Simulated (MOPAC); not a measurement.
# C2H10BNSi (SMILES CB(C)N[SiH3]): AM1

What is the vertical ionisation energy of C2H10BNSi at AM1? 

Program for the calculation: MOPAC 23.2.5.

9 further runs of the same task are left out: 9 set aside as unsound or not needed.

**1. The structure to begin with**

C2H10BNSi: 15 atoms, total charge 0, spin state singlet. SMILES: `CB(C)N[SiH3]`. Geometry: optimised at AM1.

Bond lengths: C1–B2 1.557 Å, B2–C3 1.556 Å, B2–N4 1.361 Å, N4–Si5 1.722 Å, C1–H6 1.110 Å, C1–H7 1.109 Å, C1–H8 1.111 Å, C3–H9 1.110 Å, C3–H10 1.111 Å, C3–H11 1.110 Å, N4–H12 0.987 Å, Si5–H13 1.466 Å, Si5–H14 1.466 Å, Si5–H15 1.466 Å. Some angles: C1–B2–C3 114.7°, C1–B2–N4 121.7°, C3–B2–N4 123.6°, B2–N4–Si5 126.7°, B2–C1–H6 107.4°, B2–C1–H7 113.0°, B2–C1–H8 106.4°, B2–C3–H9 107.0°, B2–C3–H10 112.7°, B2–C3–H11 106.8°.

**2. The harmonic vibrations at AM1**

Contents of c2h10bnsi.mop:

```
AM1 FORCE THERMO THREADS=1 AUX(PRECISION=6)
C2H10BNSi

C -1.126379 1 -1.750190 1 -0.032633 1
B -0.283384 1 -0.446224 1 0.084363 1
C -0.050410 1 0.049062 1 1.541030 1
N 0.195680 1 0.196719 1 -1.015243 1
Si 1.120349 1 1.648811 1 -1.037188 1
H -0.719220 1 -2.475163 1 0.702151 1
H -1.105113 1 -2.190253 1 -1.050544 1
H -2.167527 1 -1.477113 1 0.240901 1
H -1.046298 1 0.110831 1 2.026425 1
H 0.456878 1 1.036524 1 1.581468 1
H 0.571471 1 -0.720203 1 2.044925 1
H -0.036943 1 -0.251625 1 -1.862794 1
H 1.431979 1 2.016045 1 -2.422230 1
H 0.412916 1 2.782840 1 -0.434925 1
H 2.394850 1 1.522587 1 -0.323874 1
```

Command:

```sh
$ mopac c2h10bnsi.mop
```

c2h10bnsi.out:

```text
MOPAC v23.2.5
AM1 CALCULATION RESULTS
[...]
           Empirical Formula: C2 H10 N B Si  =    15 atoms
      MOLECULAR POINT GROUP   :   C1
[...]
 DIPOLE           X         Y         Z       TOTAL
 POINT-CHG.     0.765    -0.637    -0.025     0.996
 HYBRID        -0.810    -0.152    -0.001     0.824
 SUM           -0.045    -0.789    -0.026     0.790
          GRADIENT NORM =   0.00746
[...]
          ZERO POINT ENERGY      76.585 KCAL/MOL
[...]
 FREQUENCY            49.01         Si 5 -- H 15         +15.7% (638.4%)      0.2%
[...]
 FREQUENCY            55.71         C  1 -- H  8         +23.2% (892.8%)      2.4%
[...]
 FREQUENCY          3097.26         C  1 -- H  6         +47.4% ( 70.9%)     98.0%
[...]
 FREQUENCY          3171.78         C  3 -- H  9         +39.3% ( 60.5%)     97.7%
[...]
 FREQUENCY          3175.26         C  1 -- H  6         +35.4% ( 57.4%)     97.3%
[...]
 FREQUENCY          3527.74         N  4 -- H 12         +98.8% (100.0%)    100.0%
[...]
   TEMP. (K)   PARTITION FUNCTION   H.O.F.    ENTHALPY  HEAT CAPACITY ENTROPY
                                   KCAL/MOL   CAL/MOLE    CAL/K/MOL  CAL/K/MOL
 298.00  VIB.     0.4495D+03                  3488.7273    22.2838    23.8452
         ROT.     0.1616D+06                   888.2803     2.9808    26.8131
         INT.     0.7263D+08                  4377.0076    25.2646    50.6582
         TRA.     0.7846D+27                  1480.4672     4.9680    39.3008
         TOT.                      -61.422    5857.4748    30.2326    89.9590
 200.00  VIB.     0.6175D+02                  1668.1723    14.9561    16.5343
         ROT.     0.8885D+05                   596.1613     2.9808    25.6244
[...]
           FORCE CONSTANT IN CARTESIAN COORDINATES (Millidynes/A)
    ATOM   CHEMICAL       X               Y               Z
   NUMBER   SYMBOL  FORCE CONSTANT  FORCE CONSTANT  FORCE CONSTANT
      1       C        9.476197        8.250336        7.714773
      2       B       10.659229       11.575750        2.793992
      3       C        8.558887        9.033722        7.747110
      4       N        9.956733       10.995250        1.284755
      5      Si        6.133939        4.422942        4.205176
      6       H        1.028179        2.676507        2.977350
      7       H        1.399930        4.551160        0.818329
      8       H        0.956449        1.114841        4.550669
      9       H        1.443887        1.827948        3.402204
     10       H        5.311794        0.696972        0.699687
[...]
 * JOB ENDED NORMALLY *
[...]
```

It took 0.3 s on 1 thread of Arm Neoverse N1, shared host.

**3. The doublet cation: a single-point energy at AM1**

Contents of job.mop:

```
AM1 DISP UHF CHARGE=1 1SCF THREADS=1 AUX(PRECISION=6)
C2H10BNSi, AM1

C     -1.126379 1    -1.750190 1    -0.032633 1
B     -0.283384 1    -0.446224 1     0.084363 1
C     -0.050410 1     0.049062 1     1.541030 1
N      0.195680 1     0.196719 1    -1.015243 1
Si     1.120349 1     1.648811 1    -1.037188 1
H     -0.719220 1    -2.475163 1     0.702151 1
H     -1.105113 1    -2.190253 1    -1.050544 1
H     -2.167527 1    -1.477113 1     0.240901 1
H     -1.046298 1     0.110831 1     2.026425 1
H      0.456878 1     1.036524 1     1.581468 1
H      0.571471 1    -0.720203 1     2.044925 1
H     -0.036943 1    -0.251625 1    -1.862794 1
H      1.431979 1     2.016045 1    -2.422230 1
H      0.412916 1     2.782840 1    -0.434925 1
H      2.394850 1     1.522587 1    -0.323874 1
```

Command:

```sh
$ mopac job.mop
```

job.out, shortened:

```text
MOPAC v23.2.5
AM1 CALCULATION RESULTS
[...]
           Empirical Formula: C2 H10 N B Si  =    15 atoms
      MOLECULAR POINT GROUP   :   C1
[...]
     SCF FIELD WAS ACHIEVED
[...]
                              SUM =        163.80249 KCAL/MOL = FINAL HEAT OF FORMATION
          TOTAL ENERGY            =       -746.51890 EV
          ELECTRONIC ENERGY       =      -2918.09338 EV
          CORE-CORE REPULSION     =       2171.57449 EV
          COSMO AREA              =        145.40 SQUARE ANGSTROMS
          COSMO VOLUME            =        139.57 CUBIC ANGSTROMS
          IONIZATION POTENTIAL    =         15.896676 EV
          ALPHA SOMO LUMO (EV)    =        -15.904 -5.224
          BETA  SOMO LUMO (EV)    =        -15.897 -9.047
          NO. OF ALPHA ELECTRONS  =         15
          NO. OF BETA  ELECTRONS  =         14
          MOLECULAR WEIGHT        =         87.0032         POINT GROUP:  C1
[...]
                             CARTESIAN COORDINATES
   1    C       -1.126379000    -1.750190000    -0.032633000
[...]
              NET ATOMIC CHARGES AND DIPOLE CONTRIBUTIONS
  ATOM NO.   TYPE          CHARGE      No. of ELECS.   s-Pop       p-Pop
    1          C          -0.335595        4.3356     1.24348     3.09212
    2          B           0.201287        2.7987     1.18983     1.60889
    3          C          -0.329405        4.3294     1.24170     3.08770
    4          N          -0.199014        5.1990     1.54029     3.65872
    5         Si           0.840934        3.1591     0.85189     2.30718
    6          H           0.140963        0.8590     0.85904
    7          H           0.097425        0.9026     0.90257
    8          H           0.142844        0.8572     0.85716
    9          H           0.145740        0.8543     0.85426
   10          H           0.082945        0.9171     0.91705
   11          H           0.145313        0.8547     0.85469
   12          H           0.251890        0.7481     0.74811
[...]
 DIPOLE           X         Y         Z       TOTAL
 POINT-CHG.     1.063     1.570    -1.440     2.381
 HYBRID        -0.483    -0.786    -0.408     1.008
 SUM            0.581     0.785    -1.848     2.090
[...]
                    (S**2)  =    0.773734
[...]
 * JOB ENDED NORMALLY *
[...]
```

Wall time 0.04 s (1 thread of Arm Neoverse N1, shared host).

**4. Summary of results**

Level: AM1.

| quantity | value |
| --- | --- |
| run 2, AM1: heat of formation | -61.4 kcal/mol |
| run 2, AM1: lowest harmonic wavenumber | 49 cm⁻¹ |
| run 2, AM1: highest harmonic wavenumber | 3528 cm⁻¹ |
| run 2, AM1: zero-point energy | 320.4 kJ/mol |
| doublet cation: total energy | -27.43406 Eh |
| doublet cation: HOMO energy (over α and β) | -15.90 eV |
| doublet cation: LUMO energy (over α and β) | -9.05 eV |
| doublet cation: heat of formation | 163.8 kcal/mol |
| doublet cation: ⟨S²⟩ | 0.774 |
| vertical ionisation energy (to the doublet cation) | 9.767 eV |

**Reading.** The vertical ionisation energy comes to 9.77 eV (942 kJ/mol). All 39 modes (run 2, AM1) are real, so the shape is a minimum at this level.
